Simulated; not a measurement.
# MoS2 (1T (CdI2) bulk type): maximally localised Wannier functions, part 4 of 4

Aim: build maximally localised Wannier functions for MoS2 (1T (CdI2) bulk type) from several sets of trial orbitals, and check spreads and centres, and how well the models interpolate the bands. The runs, in order: PBE, anion s p, 6×6×4; PBE, anion s p, 6×6×2; PBE, anion s p, 12×12×4; PBE, anion p, 6×6×4; PBE, metal d and anion p, 6×6×4; PBE, metal d and anion p, disentangled, 6×6×4; PBE, metal d, 6×6×4; r2SCAN, anion s p, 6×6×4; r2SCAN, anion p, 6×6×4 (level, trial orbitals, Wannier mesh).

Plane waves, PAW; no spin polarisation. Earlier steps stand in the parts before.

### Step 8. PBE, metal d, 6×6×4

input.yaml reads:

```yaml
crystal:
  lattice:
    - [3.2202374489, 0.0, 0.0]
    - [-1.6101187245, 2.788807437, 0.0]
    - [0.0, 0.0, 5.945026834]
  atoms:
    - { symbol: Mo, position: [0.0, 0.0, 0.0] }
    - { symbol: S, position: [0.3333333333, 0.6666666667, 0.2600310814] }
    - { symbol: S, position: [0.6666666667, 0.3333333333, 0.7399689186] }
kpoints:
  mp_grid: { grid: [9, 9, 4] }
  band_path:
    path:
      - [[0.0, 0.0, 0.0], [0.5, 5.974875388668e-17, 1.041579192494e-17], [0.3333333333333, 0.3333333333333, 8.927821649954e-18], [0.0, 0.0, 0.0], [1.394205189009e-34, -9.444961562572e-35, 0.5], [0.5, 5.941967697765e-17, 0.5], [0.3333333333333, 0.3333333333333, 0.5], [1.394205189009e-34, -9.444961562572e-35, 0.5]]
      - [[0.5, 5.941967697765e-17, 0.5], [0.5, 5.974875388668e-17, 1.041579192494e-17]]
      - [[0.3333333333333, 0.3333333333333, 0.5], [0.3333333333333, 0.3333333333333, 8.927821649954e-18]]
    npoints: 10
hamiltonian:
  xc: pbe
scf:
  occupations: { method: fermi_dirac, width: 0.02 }
  n_extra_bands: 6
output:
  forces: false
  stress: false
  eigenvalues: true
  wannier:
    kmesh: [6, 6, 4]
    projections: [{ species: Mo, l: d, shell: 4 }]
    minimise: true
    write_hr: true
    conv_tol: 1.0e-08
    max_iter: 3000
```

On the command line:

```
$ dft run input.yaml --threads 4 --pin off --max-ram 3686MiB --backend cpu --events-out ev --progress --plain --runs-dir out
```

Standard output:

```text
Warning: RAYON_NUM_THREADS=4 ignored (pool sized by the plan → 4); use --threads N
scf.n_extra_bands = 6 over 13 filled bands (N_el = 26.0): the run solves 19 bands
Engine: dft, aarch64-unknown-linux-gnu
Pseudopotentials: kind: paw
Pseudopotential: Mo, paw, valence charge 14, recommended cutoff 420 eV (normal), Mo.paw
Pseudopotential: S, paw, valence charge 6, recommended cutoff 420 eV (normal), S.paw
Functional definition: PBE
  parameter kappa = 0.804
  parameter beta = 0.06672455060314922
  exchange = pbe_x(kappa = kappa, mu = beta*pi^2/3)
  correlation = pbe_c(beta = beta)
Crystal: 3 atoms, lattice volume = 53.390 Å³
Basis set: ecut = 420 eV, 1063 PW (Γ)
Bands: 19, of which v1, the nominal top of the filled ones, is band 13 counted from 1 (12 counted from 0)
Symmetry: 12 space group operations
Space group: P-3m1 (ITA 164), of the structure as read, at distance tolerance 3.8e-5 Å
k-points: 43 of 324
Non-local potential: Mo, projectors of the file, l = 0: 3, l = 1: 2, l = 2: 2, l = 3: 1
Non-local potential: S, projectors of the file, l = 0: 2, l = 1: 2, l = 2: 2
PAW form: soft (Blöchl's): semilocal exchange-correlation on the pseudo side does not see the compensation charge
PAW one-centre angular grid: Mo, 590 points (default); XC on 64 Gauss nodes
PAW one-centre angular grid: S, 110 points (default); XC on 64 Gauss nodes
Initial density: superposition of atomic densities (neutral atoms: chi_scale 0, normalization atom), corrected by the library's trained network
Initial wavefunctions: pseudopotential atomic-orbital guess
Functional: x = pbe(κ = 0.804, μ = 0.2195149727645171), c = pbe(β = 0.06672455060314922)
SCF iter   1: F=—  HF=-6761.950012 eV  |F-HF|=—  |Δ(HF+E_count)|=         —  Δρ=5.15e-3  dr2=1.68e-2  ethr=1.77e-3  ⟨swp⟩=6.1  Hψ=4608  notcnv=0
preconditioner: auto → none  [insulator: Δε(μ)=0.101 eV  Ē_g=9.564 eV  σ=0.020 eV  W_gap=0.83  n_scr=10 (ndim 8)  ℏωp=21.6 eV  f_vac=0.008  D(μ)=0.66/eV (n_scr^D=2)  ε∞_Penn≈6.1]
SCF iter   2: F=—  HF=-6761.947484 eV  |F-HF|=—  |Δ(HF+E_count)|=   2.53e-3  Δρ=1.78e-3  dr2=1.07e-3  ethr=6.46e-5  ⟨swp⟩=2.6  Hψ=1593  notcnv=0  defer=52
SCF iter   3: F=—  HF=-6761.947646 eV  |F-HF|=—  |Δ(HF+E_count)|=   1.62e-4  Δρ=7.32e-4  dr2=2.90e-4  ethr=4.10e-6  ⟨swp⟩=2.0  Hψ=1109  notcnv=0  defer=52
SCF iter   4: F=—  HF=-6761.947727 eV  |F-HF|=—  |Δ(HF+E_count)|=   8.11e-5  Δρ=2.20e-4  dr2=1.20e-5  ethr=1.12e-6  ⟨swp⟩=2.3  Hψ=1045  notcnv=0  defer=52
SCF iter   5: F=—  HF=-6761.947744 eV  |F-HF|=—  |Δ(HF+E_count)|=   1.70e-5  Δρ=1.70e-5  dr2=1.74e-7  ethr=4.62e-8  ⟨swp⟩=2.0  Hψ=1095  notcnv=0  defer=52
SCF iter   6: F=-6761.947745 eV  HF=-6761.947745 eV  |F-HF|=1.59e-8  |Δ(HF+E_count)|=   7.58e-8  Δρ=3.50e-6  dr2=1.88e-8  ethr=3.85e-10  ⟨swp⟩=6.5  Hψ=2609  notcnv=0
SCF 1 converged in 6 iterations: F = -6761.947745 eV  dr2 = 1.88e-8
NSCF: frozen V_eff on 93 k-points
NSCF: frozen V_eff on 27 k-points
the Wannier pass solved 27 of the 144 points of its mesh, and has the states at the others by symmetry: states obtained by the crystal's operations at points that were solved too leave a residual of 3.74e-13 eV (read by the count's bands and the next), within 1.11e-5 eV
NSCF: frozen V_eff on 27 k-points
the Wannier pass solved 27 of the 144 points of its mesh, and has the states at the others by symmetry: states obtained by the crystal's operations at points that were solved too leave a residual of 2.91e-13 eV (read by the count's bands and the next), within 1.11e-5 eV
SCF converged after 6 iterations
Free energy (F): -6761.947745 eV
Harris-Foulkes:  -6761.947745 eV  (|F-HF|=1.59e-8)
Internal energy: -6761.946680 eV  (E = F + TS)
E sigma→0 (E₀):  -6761.947212 eV
Entropy (-TS):   -0.001064 eV (-0.355 meV/atom)
Fermi energy:    11.176070 eV
--- Per-component energies (eV) ---
  E_band       = -153.672151
  E_kinetic    = 655.195114
  E_local      = -1842.690077  (includes V_loc(G=0)·N_el)
  E_nonlocal   = 199.532145
  E_hartree    = 695.986569
  E_xc         = -377.958789
  E_vxc        = -404.291312  (∫ρ·V_xc dr)
  E_paw        = -4401.574142  (= ΣΔE_a)
  E_vpaw       = -153.396189  (= ΣTr[D̂ρ^β])
  E_aug_tail   = 0.000044  (compensation charges beyond the density's cutoff)
  E_ewald      = -1690.437544
  E_smearing   = -0.001064  (= −TS)
  E_closure    = -0.000000  (closes the sum)
  Σ components = -6761.947745   (vs F -6761.947745, Δ=0.00e0)
--- Band table (eV; the first three rows and the last of 43) ---
  k-point 0: bands = ["-50.6316", "-24.6716", "-24.6252", "-24.6252", "-3.8481", "-2.1603", "4.2003", "7.1049", "7.1049", "9.7674", "9.9965", "10.2011", "10.2011", "10.8548", "10.8548", "14.2252", "14.2252", "17.0682", "17.7265"]
  k-point 1: bands = ["-50.6316", "-24.6717", "-24.6252", "-24.6252", "-3.6990", "-2.4185", "4.7044", "7.1164", "7.1164", "8.3338", "10.1935", "10.1935", "10.7744", "10.7744", "10.9501", "14.3927", "14.3927", "17.1122", "18.3902"]
  k-point 2: bands = ["-50.6316", "-24.6718", "-24.6252", "-24.6252", "-3.4672", "-2.7516", "5.4636", "7.1281", "7.1281", "7.2438", "10.1863", "10.1863", "10.6983", "10.6983", "11.2950", "14.5622", "14.5622", "17.2925", "18.9607"]
  k-point 42: bands = ["-50.5953", "-24.8558", "-24.8558", "-24.5962", "-1.6529", "-1.6529", "5.5264", "5.5264", "6.0060", "7.1659", "7.3223", "7.3223", "11.3909", "11.3909", "11.8029", "14.9745", "14.9745", "18.8674", "18.9167"]
Wannier search: line search 1 of at most 3000: gauge-dependent spread (as the search counts it) 0.4553795 Å², largest recent change 5.3e-2 Å² and fall left 7.3e-5 Å² against conv_tol 1.0e-8 Å², 0 stops escaped
```

Run time: 5.1 s. Hardware: 4 threads of Arm Neoverse V2, shared host; peak memory 0.33 GiB.

wannier.win, as written (k points left out):

```
! dft wannier90 interface
! projections by site (counted from 0) and shell: 0 4D
! states of the run's bands (counted from 1): combinations of 7-17
! their least projectability: 0.2459
num_bands = 5
num_wann  = 5
num_iter  = 2000
conv_tol = 1e-8
conv_window = 5
guiding_centres = true
write_hr = true

begin unit_cell_cart
Ang
  3.2202374489199803  2.8867632541191397e-11  0.0
  -1.61011872448499  2.7888074369682627  0.0
  0.0  0.0  5.945026834
end unit_cell_cart

begin atoms_frac
Mo  0.0  0.0  0.0
S  0.3333333333333333  0.6666666666666666  0.2600310814
S  0.6666666666666666  0.3333333333333333  0.7399689186
end atoms_frac

mp_grid = 6 6 4
```

wannier.win names the bands that the functions span: combinations of 7-17 (counted from 1; 13 are filled by count, though the bands overlap). Combinations are drawn from entangled bands, so such a model needn't follow any one band.

The head of wannier.spreads.toml:

```toml
omega_i_ang2 = 15.275462966635132
omega_d_ang2 = 0.000000000020016676171708526
omega_od_ang2 = 0.4424188911255334
omega_total_ang2 = 15.717881857780682
least_projectability = 0.2458886444649486
b_vectors_match_mmn = true
n_iter = 63
converged = true
rejected_fitted_steps = 0
```

The functions (centres in Å, on-site energies from the highest level of the last filled band):

```tsv
n	x	y	z	spread (Å²)	on-site (eV)	nearest atoms	distance (Å)
1	0.000	0.000	0.000	2.769	-2.329	Mo1	0.00
2	0.000	0.000	0.000	3.809	-3.460	Mo1	0.00
3	0.000	0.000	0.000	3.805	-3.466	Mo1	0.00
4	0.000	0.000	0.000	2.667	-2.456	Mo1	0.00
5	0.000	0.000	0.000	2.667	-2.456	Mo1	0.00
```

The largest hoppings ⟨m, 0|H|n, R⟩, one of each Hermitian pair (signs follow the phases of the functions):

```tsv
m	n	R	distance (Å)	t (eV)
4	4	1 0 0	3.22	-0.775
5	5	0 1 0	3.22	-0.775
1	1	1 1 0	3.22	-0.690
4	5	1 1 0	3.22	0.611
5	4	1 1 0	3.22	0.611
2	1	1 1 0	3.22	-0.494
1	2	1 1 0	3.22	-0.494
4	4	0 1 0	3.22	0.494
5	5	1 0 0	3.22	0.494
4	3	1 0 0	3.22	0.394
3	4	1 0 0	3.22	0.394
3	5	0 1 0	3.22	0.392
5	3	0 1 0	3.22	0.392
1	1	1 0 0	3.22	-0.346
```

Interpolated bands at the corners of the path, eV from the highest level of the last filled band:

```tsv
point	e1	e2	e3	e4	e5
Γ	-5.31	-4.53	-4.53	-1.59	-1.59
M	-5.25	-4.83	-4.29	-1.48	0.32
K	-4.36	-4.36	-1.80	-1.80	-0.73
Γ	-5.31	-4.53	-4.53	-1.59	-1.59
A	-5.43	-4.51	-4.51	-1.60	-1.60
L	-5.48	-4.87	-4.33	-1.15	0.31
H	-4.32	-4.32	-1.71	-1.71	-0.57
A	-5.43	-4.51	-4.51	-1.60	-1.60
L	-5.48	-4.87	-4.33	-1.15	0.31
M	-5.25	-4.83	-4.29	-1.48	0.32
H	-4.32	-4.32	-1.71	-1.71	-0.57
K	-4.36	-4.36	-1.80	-1.80	-0.73
```

Along the path each interpolated band stays within 1.19, 0.60, 1.79, 1.79, 0.72 eV of the nearest computed level, from the lowest band up.

Misses of an eV or more mean that the model does not follow those bands.

The least projectability is 0.25: some state is hardly reached by the trial orbitals.

### Step 9. r2SCAN, anion s p, 6×6×4

input.yaml, as its differences from that of step 8:

```diff
@@ -18,3 +18,3 @@
 hamiltonian:
-  xc: pbe
+  xc: r2scan
 scf:
@@ -28,3 +28,3 @@
     kmesh: [6, 6, 4]
-    projections: [{ species: Mo, l: d, shell: 4 }]
+    projections: [{ species: S, l: s, shell: 3 }, { species: S, l: p, shell: 3 }]
     minimise: true
```

On the command line:

```
$ dft run input.yaml --threads 4 --pin off --max-ram 3686MiB --backend cpu --events-out ev --progress --plain --runs-dir out
```

Standard output, shortened:

```text
Warning: RAYON_NUM_THREADS=4 ignored (pool sized by the plan → 4); use --threads N
scf.n_extra_bands = 6 over 13 filled bands (N_el = 26.0): the run solves 19 bands
[...]
[... 1 set-up line as earlier in the session ...]
Pseudopotential: Mo, paw, valence charge 14, recommended cutoff 500 eV (meta_gga), Mo.paw
Pseudopotential: S, paw, valence charge 6, recommended cutoff 500 eV (meta_gga), S.paw
Functional definition: r2SCAN
[...]
Crystal: 3 atoms, lattice volume = 53.390 Å³
[...]
Entropy (-TS):   -0.000983 eV (-0.328 meV/atom)
Fermi energy:    11.113790 eV
[...]
--- Band table (eV; the first three rows and the last of 43) ---
  k-point 0: bands = ["-52.7289", "-26.0314", "-25.9756", "-25.9756", "-4.6568", "-2.8979", "3.8355", "6.8042", "6.8042", "9.5432", "9.9151", "10.0842", "10.0842", "10.6901", "10.6901", "14.3096", "14.3096", "17.5375", "18.4002"]
[...]
Wannier search: line search 1 of at most 3000: gauge-dependent spread (as the search counts it) 3.9065410 Å², largest recent change 8.0e-1 Å² and fall left 6.3e-2 Å² against conv_tol 1.0e-8 Å², 0 stops escaped
```

Wall time 8.1 s (4 threads of Arm Neoverse V2, shared host); peak memory 0.43 GiB.

wannier.win names the bands that the functions span: 5-6, combinations of 7-15 (counted from 1; 13 are filled by count, though the bands overlap). Combinations are drawn from entangled bands, so such a model needn't follow any one band.

The head of wannier.spreads.toml:

```toml
omega_i_ang2 = 11.911527062106359
omega_d_ang2 = 0.027126042570334116
omega_od_ang2 = 1.8758200924652035
omega_total_ang2 = 13.814473197141897
least_projectability = 0.5287854943873748
b_vectors_match_mmn = true
n_iter = 28
converged = true
rejected_fitted_steps = 0
```

The functions (centres in Å, on-site energies from the highest level of the last filled band):

```tsv
n	x	y	z	spread (Å²)	on-site (eV)	nearest atoms	distance (Å)
1	0.000	1.859	1.895	1.643	-7.818	S2	0.35
2	1.610	0.930	4.050	1.643	-7.818	S3	0.35
3	0.491	2.142	1.065	1.755	-7.260	S2	0.74
4	-0.491	2.142	1.065	1.755	-7.260	S2	0.74
5	0.000	1.293	1.065	1.755	-7.260	S2	0.74
6	1.120	0.646	4.880	1.755	-7.260	S3	0.74
7	2.101	0.646	4.880	1.755	-7.260	S3	0.74
8	1.610	1.496	4.880	1.755	-7.260	S3	0.74
```

Along the path each interpolated band stays within 0.00, 0.00, 0.32, 0.33, 0.25, 0.31, 0.61, 0.78 eV of the nearest computed level, from the lowest band up.

### Step 10. r2SCAN, anion p, 6×6×4

input.yaml, as its differences from that of step 9:

```diff
@@ -28,3 +28,3 @@
     kmesh: [6, 6, 4]
-    projections: [{ species: S, l: s, shell: 3 }, { species: S, l: p, shell: 3 }]
+    projections: [{ species: S, l: p, shell: 3 }]
     minimise: true
```

On the command line:

```
$ dft run input.yaml --threads 4 --pin off --max-ram 3686MiB --backend cpu --events-out ev --progress --plain --runs-dir out
```

Standard output, shortened:

```text
Warning: RAYON_NUM_THREADS=4 ignored (pool sized by the plan → 4); use --threads N
scf.n_extra_bands = 6 over 13 filled bands (N_el = 26.0): the run solves 19 bands
[...]
[... 4 set-up lines as earlier in the session ...]
[...]
Crystal: 3 atoms, lattice volume = 53.390 Å³
[...]
Entropy (-TS):   -0.000983 eV (-0.328 meV/atom)
Fermi energy:    11.113790 eV
[...]
--- Band table (eV; the first three rows and the last of 43) ---
  k-point 0: bands = ["-52.7289", "-26.0314", "-25.9756", "-25.9756", "-4.6568", "-2.8979", "3.8355", "6.8042", "6.8042", "9.5432", "9.9151", "10.0842", "10.0842", "10.6901", "10.6901", "14.3096", "14.3096", "17.5375", "18.4002"]
[...]
Wannier search: line search 1 of at most 3000: gauge-dependent spread (as the search counts it) 0.6809776 Å², largest recent change 8.5e-2 Å² and fall left 8.9e-5 Å² against conv_tol 1.0e-8 Å², 0 stops escaped
```

Wall time 4.4 s (4 threads of Arm Neoverse V2, shared host); peak memory 0.43 GiB.

wannier.win names the bands that the functions span: combinations of 7-15 (counted from 1; 13 are filled by count, though the bands overlap). Combinations are drawn from entangled bands, so such a model needn't follow any one band.

The head of wannier.spreads.toml:

```toml
omega_i_ang2 = 13.811528071294589
omega_d_ang2 = 0.0550268539847542
omega_od_ang2 = 0.6233062810913188
omega_total_ang2 = 14.489861206370662
least_projectability = 0.5287854943906254
b_vectors_match_mmn = true
n_iter = 27
converged = true
rejected_fitted_steps = 0
```

The functions (centres in Å, on-site energies from the highest level of the last filled band):

```tsv
n	x	y	z	spread (Å²)	on-site (eV)	nearest atoms	distance (Å)
1	0.018	1.869	1.351	2.467	-5.018	S2	0.20
2	-0.070	1.951	1.185	2.389	-4.937	S2	0.38
3	0.049	1.757	1.184	2.389	-4.937	S2	0.38
4	1.628	0.920	4.594	2.467	-5.018	S3	0.20
5	1.540	0.838	4.760	2.389	-4.937	S3	0.38
6	1.659	1.032	4.761	2.389	-4.937	S3	0.38
```

Along the path each interpolated band stays within 0.34, 0.40, 0.24, 0.34, 0.62, 0.80 eV of the nearest computed level, from the lowest band up.

### Step 11. Comparison

```tsv
run	functions	total spread (Å²)	invariant part (Å²)	mean spread (Å²)	largest miss of a band (eV)	time
PBE, anion s p, 6×6×4	8	14.024	12.124	1.753	0.60	4.1 s
PBE, anion s p, 6×6×2	8	13.367	11.436	1.671	0.60	3.3 s
PBE, anion s p, 12×12×4	8	16.329	14.480	2.041	0.76	7.4 s
PBE, anion p, 6×6×4	6	14.724	14.036	2.454	0.63	4.3 s
PBE, metal d and anion p, 6×6×4	11	18.506	17.488	1.682	0.31	4.3 s
PBE, metal d and anion p, disentangled, 6×6×4	11	16.860	16.119	1.533	0.65	4.6 s
PBE, metal d, 6×6×4	5	15.718	15.275	3.144	1.79	5.1 s
r2SCAN, anion s p, 6×6×4	8	13.814	11.912	1.727	0.78	8.1 s
r2SCAN, anion p, 6×6×4	6	14.490	13.812	2.415	0.80	4.4 s
```

### Step 12. Outcome

What follows sums up all 4 parts.

```
                                                   quantity                                 value
                        total spread, PBE, anion s p, 6×6×4             14.02 Å² over 8 functions
                        total spread, PBE, anion s p, 6×6×2             13.37 Å² over 8 functions
                      total spread, PBE, anion s p, 12×12×4             16.33 Å² over 8 functions
                          total spread, PBE, anion p, 6×6×4             14.72 Å² over 6 functions
              total spread, PBE, metal d and anion p, 6×6×4            18.51 Å² over 11 functions
total spread, PBE, metal d and anion p, disentangled, 6×6×4            16.86 Å² over 11 functions
                          total spread, PBE, metal d, 6×6×4             15.72 Å² over 5 functions
                     total spread, r2SCAN, anion s p, 6×6×4             13.81 Å² over 8 functions
                       total spread, r2SCAN, anion p, 6×6×4             14.49 Å² over 6 functions
                                   centres of the first set  0.35 to 0.74 Å from the nearest atom
```

What this shows: With PBE, anion s p, 6×6×4 the 8 functions move off the atoms, with a mean spread of 1.75 Å²; 86 % of the total is gauge invariant. The total spread goes from 13.37 Å² on 6×6×2 to 16.33 Å² on 12×12×4: finite differences in k understate it on coarse meshes, while the largest miss of a band goes from 0.60 to 0.76 eV. On one set and mesh the functional gives 14.02 (PBE), 13.81 (r2SCAN) Å². The disentangled models miss some band by up to 0.6 eV, which may lie outside their frozen windows.
